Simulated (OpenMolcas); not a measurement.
# A workflow on Si

Aim: a series of 9 runs (ROHF/def2-TZVP, CASSCF(4,4)/def2-TZVP, CASPT2(4,4)/def2-TZVP, CASPT2[IPEA 0](4,4)/def2-TZVP, SC-NEVPT2(4,4)/def2-TZVP, PC-NEVPT2(4,4)/def2-TZVP, MC-PDFT[tPBE](4,4)/def2-TZVP, MC-PDFT[ftPBE](4,4)/def2-TZVP, and more) of Si. 

Program for the calculation: OpenMolcas 26.06.

70 further runs of the same task are left out: 70 set aside as unsound or not needed.

### Step 1. A single-point energy at ROHF/def2-TZVP (run 1)

Contents of geom.xyz:

```xyz
1

Si     0.000000     0.000000     0.000000
```

Contents of step1.inp:

```
* Si Hartree-Fock
&GATEWAY
BasLib=$CurrDir
Coord=geom.xyz
Basis=def2-TZVP
Group=NoSym
&SEWARD
&SCF
UHF
Spin=3
PrOrbitals=0
&RASSCF
FileOrb=$Project.UnaOrb
Spin=3
Nactel=2 0 0
Inactive=6
Ras2=2
OutOrbitals=Canonical
OrbListing=Nothing
```

The basis set def2-TZVP is read from a file made from the Basis Set Exchange's data (not shown).

Launch:

```bash
$ export MOLCAS_MEM=1860
$ pymolcas step1.inp > step1.log
```

The log of the run:

```text
--- Start Module: gateway ---

                                              &GATEWAY

                       available to each process: 1.9 GB of memory, 1 thread

 Basis Set     1 Label: SI.DEF2-TZVP
 Basis set is read from library:.
 basistype.tbl is not found

++    Symmetry information:
      ---------------------

                    Character Table for C1

                             E
                    a        1  x, y, xy, Rz, z, xz, Ry, yz, Rx, I
--

++    Basis set information:
      ----------------------

      Basis set label: SI.DEF2-TZVP.........

      Electronic valence basis set:
      ------------------
      Associated Effective Charge  14.000000 au
      Associated Actual Charge     14.000000 au
      Nuclear Model: Point charge

      Shell  nPrim  nBasis  Cartesian Spherical Contaminant
         s      14       5        X
         p       9       5        X
         d       3       2                 X
         f       1       1                 X
--

++    Molecular structure info:
      -------------------------

                    ************************************************
                    **** Cartesian Coordinates / bohr, angstrom ****
                    ************************************************

     Center  Label                x              y              z                     x              y              z
        1      SI1              0.000000       0.000000       0.000000              0.000000       0.000000       0.000000
--

            Nuclear Potential Energy              0.00000000 au

--- Stop Module: gateway /rc=_RC_ALL_IS_WELL_ ---

--- Start Module: seward ---

                                              &SEWARD

                       available to each process: 1.9 GB of memory, 1 thread

               SEWARD will generate:
                  Multipole Moment integrals up to order  2
                  Kinetic Energy integrals
                  Nuclear Attraction integrals (point charge)
                  One-Electron Hamiltonian integrals
                  Velocity integrals
                  Orbital angular momentum around (  0.0000   0.0000   0.0000 )
                  Velocity quadrupole around (  0.0000   0.0000   0.0000 )
                  Two-Electron Repulsion integrals

                   Integrals are discarded if absolute value <: 1.00E-14
                   Integral cutoff threshold is set to       <: 1.00E-16

            Nuclear Potential Energy              0.00000000 au

      Basis set specifications :
      Symmetry species         a
      Basis functions           37

--- Stop Module: seward /rc=_RC_ALL_IS_WELL_ ---

--- Start Module: scf ---

                                                &SCF

                       available to each process: 1.9 GB of memory, 1 thread

++    Input section:
      --------------

      Header of the integral files:

      Cartesian coordinates in angstrom:
      -----------------------------------------------------
      No.  Label        X            Y            Z
      -----------------------------------------------------
       1   SI1        0.00000000   0.00000000   0.00000000
      -----------------------------------------------------
      Nuclear repulsion energy =    0.00000000
--

++    Orbital specifications:
      -----------------------

      Symmetry species               1
                                     a
      Frozen orbitals                0
      Start temperature = 0.500
      End temperature   = 0.010
      Temperature Factor= 0.460
      Deleted orbitals               0
      Total number of orbitals      37
      Number of basis functions     37
--

      Molecular charge                           0.000

++    Optimization specifications:
      ----------------------------

      SCF Algorithm: Conventional USCF
      D(i)-D(i-1) density differences are used
      Number of density matrices in core                 5
      Maximum number of NDDO SCF iterations            400
      Maximum number of HF SCF iterations              400
      Threshold for SCF energy change             1.00E-09
      Threshold for density matrix                1.00E-04
      Threshold for Fock matrix                   1.50E-04
      Threshold for linear dependence             1.00E-09
      Threshold at which DIIS is turned on        1.50E-01
      Maximum depth in the DIIS procedure                5
      Maximum depth in the BFGS Hessian update          30
      Threshold at which QNR/C2DIIS is turned on  7.50E-02
      Threshold for Norm(delta) (QNR/C2DIIS)      1.00E-03
      All orbitals punched on: UHFORB
--

      Input vectors read from INPORB
      Orbital file label: *Guess orbitals

++ Convergence information
                               UHF SCF        iterations: Energy and convergence statistics

Iter     Tot. SCF        One-elec.       Two-elec.     Energy      Max Dij or  Max Fij      DNorm      TNorm      AccCon     Time
         Energy          Energy          Energy        Change      Delta Norm                                                in Sec.
   1  -288.361680665  -400.149108981   111.787428316   0.00E+00    7.52E-02*   1.18E+00*    4.32E+00   7.51E+01   None         0.
   2  -287.889000672  -397.580528142   109.691527470   4.73E-01*   8.50E-02*   1.24E-14     1.70E+00   7.43E+01   EDIIS        0.
   3  -288.498219180  -399.371302161   110.873082981  -6.09E-01*   3.59E-02*   2.11E-02*    6.49E-01   7.48E+01   EDIIS        0.
[... 10 lines of this table left out ...]
  14  -288.850329702  -400.526802525   111.676472823  -1.77E-03*   1.76E-02*   7.92E-03*    9.80E-02   7.52E+01   EDIIS        0.

[... 11 lines left out ...]
       Convergence after  20 Iterations
[... 3 lines left out ...]
 *                                             SCF/KS-DFT Program, Final results                                             *
 *                                                       Final Results                                                       *
[... 37 lines left out ...]
      Title: Natural orbitals
[... 37 lines left out ...]
      Dipole Moment (debye):
[... 30 lines left out ...]
      Nuclear repulsion energy =    0.00000000
[... 15 lines left out ...]
++    Orbital specifications:
      -----------------------

      Symmetry species                           1
                                                 a
      Frozen orbitals                            0
      Inactive orbitals                          6
      Active orbitals                            2
      RAS1 orbitals                              0
      RAS2 orbitals                              2
      RAS3 orbitals                              0
      Secondary orbitals                        29
      Deleted orbitals                           0
      Number of basis functions                 37
--

++    CI expansion specifications:
      ----------------------------

      Number of CSFs                             1
      Number of determinants                     1
      Number of root(s) required                 1
      Root chosen for geometry opt.              1
      CI root used                               1

      highest root included in the CI            1
      max. size of the explicit Hamiltonian      1
--

++    Optimization specifications:
      ----------------------------

      RASSCF algorithm: Conventional
      Maximum number of macro iterations       200
      Maximum number of SX iterations          100
      Threshold for RASSCF energy            1.000E-08
      Threshold for max MO rotation          1.000E-01
      Threshold for max BLB element          1.000E-04
      Level shift parameter                  5.000E-01
      Make Quasi-Newton update
--

      The MO-coefficients are taken from the file:
      step1.UnaOrb
      Title:UHF natural orbitals

      Total molecular charge    0.00

      ************************************************************************************************************************
      *                                            Wave function control section                                             *
      ************************************************************************************************************************

                                         RASSCF iterations: Energy and convergence statistics
                                         ----------------------------------------------------

          iter iter root      energy       change     param      element    value   shift minimum  type update hh:mm:ss
 Nr of preliminary CI iterations:   1
        1   1   10    1  -288.84649066    0.00E+00   2.57E-03    6   9 1  6.55E-03*  0.37   0.00    SX    NO    0:00:00
        2   1   10    1  -288.84655358   -6.29E-05* -1.26E-03    6   9 1  3.28E-03*  0.37   0.00    SX    NO    0:00:00
        3   1    9    1  -288.84656489   -1.13E-05*  6.25E-04    6   9 1  1.62E-03*  0.37   0.00    SX    NO    0:00:00
        4   1    9    1  -288.84656729   -2.40E-06*  3.06E-04    6   9 1  7.89E-04*  0.37   0.00    SX    NO    0:00:00
        5   1    8    1  -288.84656785   -5.59E-07*  2.96E-04    6   9 1  3.83E-04*  0.37   1.97    LS   YES    0:00:00
        6   1    7    1  -288.84656803   -1.79E-07*  2.26E-05    6  21 1  5.14E-05   0.37   1.00    QN   YES    0:00:00
        7   1    6    1  -288.84656803   -5.60E-09   1.95E-05    6  21 1  2.37E-05   0.37   1.71    QN   YES    0:00:00
      Convergence after  7 iterations
        8   1    6    1  -288.84656803   -1.37E-09   1.95E-05    6   9 1 -4.83E-06   0.37   1.71    QN   YES    0:00:00

      ************************************************************************************************************************
                                                      Wave function printout:
                       occupation of active orbitals, and spin coupling of open shells (u,d: Spin up or down)
      ************************************************************************************************************************

      Note: transformation to natural orbitals
      has been made, which may change the order of the CSFs.

      printout of CI-coefficients larger than  0.05 for root  1
      energy=    -288.846568
      conf/sym  11     Coeff  Weight
             1  uu   1.00000 1.00000

      Natural orbitals and occupation numbers for root  1
      sym 1:   1.000000   1.000000

      ************************************************************************************************************************
      *                                                    Final results                                                     *
      ************************************************************************************************************************

++    Final optimization conditions:
      ------------------------------

      Average CI energy                            -288.84656803
      RASSCF energy for state  1                   -288.84656803
      Super-CI energy                                -0.00000000
      RASSCF energy change                           -0.00000000
      Max change in MO coefficients              -4.406E-05
      Max non-diagonal density matrix element     1.949E-05
      Maximum BLB matrix element                 -4.829E-06
      (orbital pair   6,   9 in symmetry   1)
      Norm of electronic gradient            7.328E-06
--

      Final state energy(ies):
      ------------------------

::    RASSCF root number  1 Total energy:   -288.84656803
      Von Neumann Entropy (Root   1) =  1.00000

      Mulliken population analysis for root number:  1
      -----------------------------------------------

++    Molecular charges:
      ------------------

      Mulliken charges per centre
      ---------------------------

                SI1
      Total   14.0000

      N-E     -0.0000

      Total electronic charge=   14.000000

      Total            charge=   -0.000000
--

      Expectation values of various properties for root number:  1
      -----------------------------------------------------------

++    Molecular properties:
      ---------------------

      Charge (e):
                      =   -0.0000
      Dipole Moment (debye):
      Origin of the operator (angstrom)=    0.0000    0.0000    0.0000
                   X=  2.1656E-12               Y= -4.0451E-11               Z=  1.1482E-11           Total=  4.2105E-11
      Quadrupole Moment (debye*angstrom):
      Origin of the operator (angstrom)=    0.0000    0.0000    0.0000
                  XX= -1.6045E+01              XY= -5.4325E-06              XZ=  1.0802E-06              YY= -1.1307E+01
                  YZ= -8.8599E-01              ZZ= -1.5879E+01
      In traceless form (debye*angstrom)
                  XX= -2.4521E+00              XY= -8.1487E-06              XZ=  1.6203E-06              YY=  4.6556E+00
                  YZ= -1.3290E+00              ZZ= -2.2035E+00
--

      Mulliken spin population analysis for root number:  1
      ---------------------------------------------------

++    Molecular charges:
      ------------------

      Mulliken spin population per centre
      ---------------------------

                SI1
      Total    2.0000

      Total electronic spin=    2.000000
--

      Canonical orbitals are written to the RASORB file
      Natural orbitals for root   1 are written to the RASORB.1 file
      Spin density orbitals for root   1 are written to the SPDORB.1 file

--- Stop Module: rasscf /rc=_RC_ALL_IS_WELL_ ---

.##################.
.# Happy landing! #.
.##################.

    Timing: Wall=2.62 User=1.99 System=0.62
```

Run time: 2.9 s. Hardware: 1 thread of Arm Neoverse V1, shared host; peak memory 0.37 GiB.

(Part 1 of 2 ends here.)
